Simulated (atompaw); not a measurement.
# A PAW (atompaw) potential for hydrogen, from input to tests

Task: generate the file, and judge it by its logarithmic derivatives, its ghosts and its cutoff.

Method: atompaw 4.2.0.5, PBEsol, scalar-relativistic.

### Step 1. The atom and the settings

Typed settings, in words:

```
element                 : hydrogen (H, Z = 1)
type                    : PAW
frozen core             : none
valence charge          : 1
reference configuration : 1s1
partial waves           : 1s (bound): rc 1.30 bohr; 1s channel at -0.05 Ry: rc 1.30 bohr; 2p channel at -0.2 Ry: rc 0.95 bohr; 2p channel at 1.6 Ry: rc 1.30 bohr
local potential         : bessel scheme, radius 1.15 bohr
core correction         : not asked for
augmentation charge     : sinc compensation charge, radius 1.00 bohr; PAW radius 1.30 bohr; waves and projectors: modrrkj vanderbiltortho
```

The outer shells as boxes (Hund's rule for the drawing; the calculation is spin-unpolarised):

```
1s [↑ ]
```

The nodes and maxima of the atom's own shells, from an earlier all-electron run, set the scale for the radii.

All-electron outer shells of the reference configuration (PBEsol, scalar-relativistic, ld1.x):

```json
{"shell": "1s", "level (eV)": "-6.33", "outermost node (bohr)": "–", "outermost maximum (bohr)": "1.05"}
```

### Step 2. Generation

The input, H.input:

```
H 1
GGA-PBESOL scalarrelativistic loggrid 1500 logderivrange -2 5 176
1 0 0 0 0 0
1 0 1
0 0 0
v
1
1.30 1.00 1.15 1.10
y
-0.05
n
y
-0.2
y
1.6
n
modrrkj vanderbiltortho sinc
bessel
1.30
1.30
0.95
1.30
PWSCFOUT
UPFDX 0.0125d0 UPFXMIN -7.d0 UPFZMESH 1.d0
END
```

Launch:

```bash
$ atompaw < H.input > H.log
```

What the program wrote to the file H (summary file):

```text
 Completed calculations for H (AE)

 Exchange-correlation type: GGA, Perdew-Burke-Ernzerhof modified (PBEsol)

 Radial integration grid is logarithmic 
 r0 =   6.3033849E-03 h =   6.3033849E-03   n =      1500 rmax =   8.0000000E+01

 Scalar relativistic calculation

 AEatom converged in  19 iterations
   nz     =   1.00
   delta  =       1.195890242575E-18

 All Electron Orbital energies:         
  n  l      occupancy      energy
  1  0      1.0000000E+00 -4.6539246E-01

 Total energy
   Total                    :       -0.89979651018982

 ---
 Completed calculations for H (SC)

 Exchange-correlation type: GGA, Perdew-Burke-Ernzerhof modified (PBEsol)

 Radial integration grid is logarithmic 
 r0 =   6.3033849E-03 h =   6.3033849E-03   n =      1500 rmax =   8.0000000E+01

 Scalar relativistic calculation

 SCatom converged in   1 iterations
   nz     =   1.00
   delta  =       3.480550954551E-20

 Valence Electron Orbital energies:         
  n  l      occupancy      energy
   1  0      1.0000000E+00 -4.6539246E-01

 Total energy
   Total                    :       -0.89979651018981
   Valence                  :       -0.89979651018981

 PAW parameters: 
       lmax =            1
         rc =    1.2984252790323771     
        irc =          847
   rc_shape =   0.99495033429180457     
    rc_vloc =    1.1438869085454759     
    rc_core =    1.0942396291155736     
   Vloc: truncated form - Vps(r)=A.sin(qr)/r for r<rc
   Projector type: modified RKKJ projectors + Vanderbilt ortho.
   Sinc^2 compensation charge shape zeroed at   9.9495E-01

 Number of basis functions     4
 No.   n  nodes  l      Energy         Cp coeff         Occ
  1    1    0    0   -0.4653925E+00  0.3464004E+01  0.1000000E+01
  2  999    1    0   -0.5000000E-01  0.1351220E+00  0.0000000E+00
  3  999    0    1   -0.2000000E+00  0.3257777E+02  0.0000000E+00
  4  999    1    1    0.1600000E+01  0.3708398E+01  0.0000000E+00

 Eigenvalues of overlap operator (in the basis of projectors):
    1        3.66918490E-03
    2        1.88692898E-01
    3        4.30182425E+00
    4        1.44803743E+02

 Orbital leakage outside PAW augmentation regions
   orb  is_core?  %out_of_sphere
   1 0    F          56.85

 Summary of PAW energies
   Total valence energy     :     -0.89979941556191
   Smooth energy            :      1.11708634674023
   One center               :     -2.01688576230213
   Smooth kinetic           :      0.72252061119723
   Vloc energy              :      0.13928565610929
   Smooth exch-corr         :     -0.43903039612619
   One-center xc            :     -0.04033049487891
```

Run time: 0.29 s. Hardware: 1 thread of AMD EPYC 9B14, shared host.

Partial waves on a coarse radial grid (AE all-electron, PS pseudo):

```csv
r (bohr),1s AE,1s PS
0.050,0.0894,0.0584
0.100,0.1701,0.1162
0.150,0.2426,0.1731
0.200,0.3076,0.2285
0.250,0.3657,0.2821
0.300,0.4173,0.3333
0.350,0.4631,0.3818
0.400,0.5034,0.4274
0.450,0.5388,0.4697
0.500,0.5696,0.5084
0.550,0.5963,0.5435
0.600,0.6192,0.5748
0.650,0.6385,0.6023
0.700,0.6547,0.6261
0.750,0.6680,0.6461
0.800,0.6787,0.6625
0.850,0.6869,0.6755
0.900,0.6930,0.6854
0.950,0.6970,0.6923
1.000,0.6993,0.6966
1.050,0.6999,0.6985
1.100,0.6990,0.6984
1.150,0.6968,0.6966
1.200,0.6934,0.6934
1.250,0.6889,0.6889
1.300,0.6835,0.6835
```

### Step 3. Does it scatter like the atom?

Taken from the files of the generation run. The phase is arctan(r·u′/u) with u = r·R, unwrapped, with energies in Ry. A pole is an energy at which the radial function vanishes at the test radius. The pseudo phase is shifted by a multiple of π to meet the all-electron one at the reference energy. Levels narrower than the energy grid can be missing from the poles. The last column is the largest difference on the grid between −1 and +1 Ry.

| channel | radius (bohr) | reference (Ry) | poles AE | poles PS | window around the reference with phases within 0.05 rad (Ry) | largest difference near zero (rad) |
| --- | --- | --- | --- | --- | --- | --- |
| s | 1.30 | -0.47 | 2.44 | 2.44 | the whole range | 0.000 |
| p | 1.30 | -0.20 | none | none | the whole range | 0.002 |

Phases (rad) along the scan:

```csv
E (Ry),p AE,p PS,s AE,s PS
-2.00,1.147,1.148,0.833,0.833
-1.52,1.119,1.119,0.655,0.655
-1.04,1.084,1.085,0.357,0.357
-0.56,1.042,1.043,-0.112,-0.112
-0.08,0.990,0.990,-0.638,-0.638
0.40,0.924,0.924,-1.016,-1.016
0.88,0.839,0.837,-1.244,-1.244
1.36,0.724,0.720,-1.386,-1.386
1.84,0.567,0.561,-1.483,-1.483
2.32,0.353,0.342,-1.556,-1.555
2.80,0.074,0.056,-1.613,-1.613
3.28,-0.247,-0.269,-1.662,-1.661
3.76,-0.553,-0.575,-1.706,-1.705
4.24,-0.801,-0.820,-1.749,-1.747
4.72,-0.985,-1.001,-1.791,-1.788
```

### Step 4. Plane-wave convergence, by spherical Bessel functions

This step uses the generator's waves and projectors in a separate script. Basis: spherical Bessel functions vanishing at 20 bohr, q² up to the cutoff; potential fixed at the reference.

All-electron valence levels (Ry): 1s -0.4654. The lowest levels of each channel (Ry) by cutoff; the last column sums, over occupied levels, occupation times the distance from the level at 400 Ry. A positive value at high cutoff is not a bound level.

```csv
cutoff (Ry),s #1,p #1,d #1,f #1,Σ f·Δε (mRy)
8,-0.4560,0.0304,0.0769,0.1189,9.4
10,-0.4606,0.0304,0.0769,0.1189,4.8
12,-0.4630,0.0304,0.0769,0.1189,2.4
15,-0.4643,0.0304,0.0769,0.1189,1.1
18,-0.4650,0.0304,0.0769,0.1189,0.4
21,-0.4652,0.0304,0.0769,0.1189,0.2
25,-0.4653,0.0304,0.0769,0.1189,0.1
400,-0.4654,0.0304,0.0769,0.1189,0.0
```

The sum stays within 10 mRy from 8 Ry and within 1 mRy from 18 Ry. The sum leaves out empty levels, which can need more. Ghost test: no level below the all-electron spectrum of its channel (s, p, d, f tested).

### Step 5. Outcome

| quantity | value |
| --- | --- |
| cutoffs for 10 and 1 mRy, occupied levels | 8 Ry and 18 Ry |
| bound ghosts | none found |
| largest phase difference near zero energy, channels read | 0.002 rad |
| lowest eigenvalue of the overlap (Bessel basis) | 0.001 (s) |
| share of valence orbitals outside the PAW sphere | 1s 57 % |
| UPF file | written |

**Reading.** The overlap operator is nearly singular (0.001). It counts as soft on the atom at that tolerance, with 8 Ry needed at the looser tolerance. No bound ghost shows below the valence levels. Near zero energy the phases of the channels with partial waves agree within 0.002 rad. All of this concerns the isolated atom, not yet a solid.
